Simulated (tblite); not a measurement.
# CH3FSiTe (SMILES FC1[SiH2][Te]1) at GFN2-xTB

What is the vertical ionisation energy of CH3FSiTe at GFN2-xTB? 

Program for the calculation: tblite 0.8.0.

31 further runs of the same task are left out: 31 set aside as unsound or not needed.

## Step 1: The system as given

CH3FSiTe: 7 atoms, total charge 0, spin state singlet. SMILES: `FC1[SiH2][Te]1`. Geometry: a GFN2-xTB relaxation, a rough one for these elements and not checked as a minimum.

Bond lengths: F1–C2 1.372 Å, C2–Si3 1.872 Å, C2–Te4 2.216 Å, Si3–Te4 2.477 Å, C2–H5 1.081 Å, Si3–H6 1.449 Å, Si3–H7 1.451 Å. Some angles: F1–C2–Si3 117.9°, F1–C2–Te4 114.0°, Si3–C2–Te4 74.0°, C2–Si3–Te4 59.3°, C2–Te4–Si3 46.6°, F1–C2–H5 108.5°, Si3–C2–H5 123.9°, Te4–C2–H5 114.4°, C2–Si3–H6 115.1°, C2–Si3–H7 114.9°.

## Step 2: Energy and gradient at GFN2-xTB

File start.xyz:

```xyz
7

F     -1.185070    -1.409820     0.621530
C     -0.358320    -0.770850    -0.266880
Si     0.548610     0.756580     0.325060
Te    -1.305200     0.941680    -1.307230
H      0.072740    -1.510710    -0.927010
H      0.315860     1.111030     1.710370
H      1.911380     0.882080    -0.155850
```

File script.py:

```python
import json
import numpy as np
from tblite.interface import Calculator
from tblite.interface import symbols_to_numbers

symbols = list(map(str, np.loadtxt("start.xyz", skiprows=2, usecols=0, dtype=str, ndmin=1)))
numbers = np.array(symbols_to_numbers(symbols))
positions = np.loadtxt("start.xyz", skiprows=2, usecols=(1, 2, 3), ndmin=2) / 0.52917721

tb = Calculator("GFN2-xTB", numbers, positions, charge=0, uhf=0)
tb.set("accuracy", 0.1)
tb.add("spin-polarization", 1.0)
result = tb.singlepoint()

print(f"Total energy: {result.get('energy'):.8f} Eh")
eps = np.atleast_2d(result.get("orbital-energies")) * 27.211386
occ = np.atleast_2d(result.get("orbital-occupations"))
filled = occ.sum(axis=0) if eps.shape[0] == 1 else occ[0]
homo = np.nonzero(filled > 0.5)[0].max()
print("  MO   occupation   energy/eV")
for i in range(max(0, homo - 4), min(eps.shape[1], homo + 5)):
    print(f"{i + 1:4d} {filled[i]:10.4f} {eps[0, i]:12.4f}")
mu = result.get("dipole") * 2.541746
print(f"|mu|: {np.linalg.norm(mu):.4f} D, components " + " ".join(f"{c:.4f}" for c in mu))
q = result.get("charges")
g = result.get("gradient")
print("atom     charge      dE/dx        dE/dy        dE/dz   (Eh/bohr)")
for i, s in enumerate(symbols):
    print(f"{s:<2}{i + 1:<3} {q[i]:9.4f} {g[i, 0]:12.7f} {g[i, 1]:12.7f} {g[i, 2]:12.7f}")
print(f"gradient norm {np.linalg.norm(g):.6f} Eh/bohr")
out = {k: np.asarray(result.get(k)).tolist() for k in ("energy", "gradient", "charges", "dipole", "orbital-energies", "orbital-occupations")}
out.update(symbols=symbols, positions=(positions * 0.529177210903).tolist())
json.dump(out, open("results.json", "w"))
```

Command:

```bash
$ python script.py
```

The program printed:

```text
------------------------------------------------------------
  cycle        total energy    energy error   density error
------------------------------------------------------------
      1     -12.99524917469  -1.3066547E+01   2.8682687E-01
      2     -12.42788386197   5.6736531E-01   3.4222384E-01
      3     -13.05546314570  -6.2757928E-01   1.2223977E-01
      4     -13.13502585731  -7.9562712E-02   1.6710831E-01
      5     -13.13404884236   9.7701495E-04   1.0923438E-01
      6     -13.15889042214  -2.4841580E-02   7.5598758E-02
      7     -13.18174399698  -2.2853575E-02   1.2155517E-02
      8     -13.18186337622  -1.1937924E-04   9.6369049E-03
      9     -13.18204961179  -1.8623557E-04   3.6038124E-03
     10     -13.18209746146  -4.7849669E-05   8.4793917E-04
     11     -13.18209741501   4.6450614E-08   4.3687159E-04
     12     -13.18209739134   2.3674975E-08   2.2793640E-04
     13     -13.18209752527  -1.3393078E-07   1.2772187E-04
     14     -13.18209759606  -7.0796551E-08   4.8397690E-05
     15     -13.18209760727  -1.1204351E-08   1.1782815E-05
     16     -13.18209760737  -1.0375700E-10   4.3597933E-06
     17     -13.18209760733   4.0881076E-11   2.2882258E-06
     18     -13.18209760738  -4.5568882E-11   1.7086563E-07
------------------------------------------------------------

 total:                                   0.016 sec
Total energy: -13.18209761 Eh
  MO   occupation   energy/eV
   8     1.0000     -12.4173
   9     1.0000     -12.0198
  10     1.0000     -10.6467
  11     1.0000     -10.2653
  12     1.0000      -9.7801
  13     0.0000      -6.5197
  14     0.0000      -5.6826
  15     0.0000      -5.0317
  16     0.0000      -4.5685
|mu|: 3.3947 D, components 2.9932 1.5242 0.4915
atom     charge      dE/dx        dE/dy        dE/dz   (Eh/bohr)
F 1     -0.2525   -0.0001980   -0.0001049    0.0002144
C 2     -0.0048    0.0002893    0.0000881   -0.0004061
Si3      0.4012    0.0002108    0.0000402    0.0000654
Te4     -0.0179    0.0000032   -0.0000524    0.0000544
H 5      0.0175   -0.0001072    0.0000267    0.0000851
H 6     -0.0625   -0.0000327   -0.0000055   -0.0000602
H 7     -0.0811   -0.0001653    0.0000078    0.0000470
gradient norm 0.000680 Eh/bohr
```

Wall time 0.33 s (1 thread of Intel Xeon at 2.70GHz, shared host).

## Step 3: The doublet cation, same level

File job.py:

```python
"""GFN2-xTB energy and gradient with ASE"""
import json
import numpy as np
from ase import Atoms
from ase.units import Bohr
from tblite.ase import TBLite
from ase.units import kJ, mol as mol_
from ase.units import Debye

molecule = Atoms(["F", "C", "Si", "Te", "H", "H", "H"], positions=Bohr * np.array([
    [-2.239458, -2.664174, 1.174521],
    [-0.677127, -1.456695, -0.504330],
    [1.036723, 1.429729, 0.614274],
    [-2.466471, 1.779517, -2.470307],
    [0.137459, -2.854828, -1.751795],
    [0.596889, 2.099542, 3.232131],
    [3.611985, 1.666890, -0.294514],
]))
start = molecule.get_positions()

molecule.calc = TBLite(
    method="GFN2-xTB",
    charge=1,
    multiplicity=2,
    accuracy=0.1,
    spin_polarization=1.0,
)
print(f"Potential energy: {molecule.get_potential_energy() / (kJ / mol_):.6f} kJ/mol")
print(f"Dipole: {np.linalg.norm(molecule.get_dipole_moment()) / Debye:.4f} D")
for a, q in zip(molecule, molecule.get_charges()):
    print(f"{a.symbol}{a.index + 1} {q:+.4f}")
print("Forces (eV/angstrom):")
for a, F in zip(molecule, molecule.get_forces()):
    print(f"{a.symbol:<2} {F[0]:11.6f} {F[1]:11.6f} {F[2]:11.6f}")
json.dump(dict(energy=molecule.get_potential_energy(), forces=molecule.get_forces().tolist(), dipole=molecule.get_dipole_moment().tolist(), charges=molecule.get_charges().tolist(),
               symbols=molecule.get_chemical_symbols(), start=start.tolist(), final=molecule.positions.tolist()), open("results.json", "w"))
```

Command:

```bash
$ python job.py
```

The program printed:

```text
------------------------------------------------------------
  cycle        total energy    energy error   density error
------------------------------------------------------------
      1     -12.48351837360  -1.2554817E+01   4.2812883E-01
      2     -12.00812062249   4.7539775E-01   2.8369980E-01
      3     -10.97070786868   1.0374128E+00   3.6197477E-01
      4     -12.67738930791  -1.7066814E+00   2.3744334E-01
      5     -12.61814751088   5.9241797E-02   1.5638017E-01
      6     -12.63473281915  -1.6585308E-02   1.4839809E-01
      7     -12.66623969042  -3.1506871E-02   1.4872575E-01
      8     -12.68575003394  -1.9510344E-02   8.3447126E-02
      9     -12.69752430758  -1.1774274E-02   1.4726212E-01
     10     -12.69729558937   2.2871821E-04   1.4670562E-01
     11     -12.69775077041  -4.5518105E-04   1.2432697E-01
     12     -12.69792239439  -1.7162398E-04   1.1401516E-01
     13     -12.69752692224   3.9547215E-04   9.0606785E-02
     14     -12.69904381046  -1.5168882E-03   7.1591660E-02
     15     -12.70009509490  -1.0512844E-03   4.7071510E-02
     16     -12.70080929774  -7.1420284E-04   1.4920977E-02
     17     -12.70087126528  -6.1967538E-05   4.3656127E-03
     18     -12.70087216684  -9.0156063E-07   2.0641999E-03
     19     -12.70087288664  -7.1980723E-07   1.8590705E-03
     20     -12.70087431946  -1.4328166E-06   9.5516861E-04
     21     -12.70087489071  -5.7124491E-07   3.8976557E-04
     22     -12.70087503548  -1.4477882E-07   1.8955810E-05
     23     -12.70087503683  -1.3455193E-09   3.5111376E-05
     24     -12.70087503728  -4.5339021E-10   6.9265137E-06
     25     -12.70087503730  -1.7951862E-11   1.8862226E-06
------------------------------------------------------------

 total:                                   0.021 sec
Potential energy: -33346.142822 kJ/mol
Dipole: 4.8760 D
F1 -0.1462
C2 +0.0349
Si3 +0.5508
Te4 +0.2090
H5 +0.1541
H6 +0.1029
H7 +0.0944
Forces (eV/angstrom):
F     0.390235    0.602505   -0.806602
C    -0.604128   -1.248370    0.843627
Si    1.674020    0.327803    1.373730
Te   -1.334437    0.280229   -0.993517
H     0.038194   -0.185925   -0.283417
H    -0.328872    0.196585    0.224906
H     0.164988    0.027172   -0.358727
```

Run time: 0.37 s. Hardware: 1 thread of Intel Xeon at 2.70GHz, shared host.

## Step 4: What came out

Level: GFN2-xTB.

```
                                          quantity         value
                    singlet CH3FSiTe: total energy  -13.18210 Eh
                   singlet CH3FSiTe: dipole moment        3.39 D
                     singlet CH3FSiTe: HOMO energy      -9.78 eV
                     singlet CH3FSiTe: LUMO energy      -6.52 eV
                   singlet CH3FSiTe: HOMO–LUMO gap       3.26 eV
        singlet CH3FSiTe: largest force on an atom    0.026 eV/Å
                      doublet cation: total energy  -12.70087 Eh
          doublet cation: largest force on an atom    2.190 eV/Å
vertical ionisation energy (to the doublet cation)     13.095 eV
```

The vertical ionisation energy comes to 13.09 eV (302 kcal/mol). No empirical shift is applied, and without it xTB methods put this difference several eV too high. Mulliken charges (singlet CH3FSiTe) run from -0.25 on F1 to +0.40 on Si3.
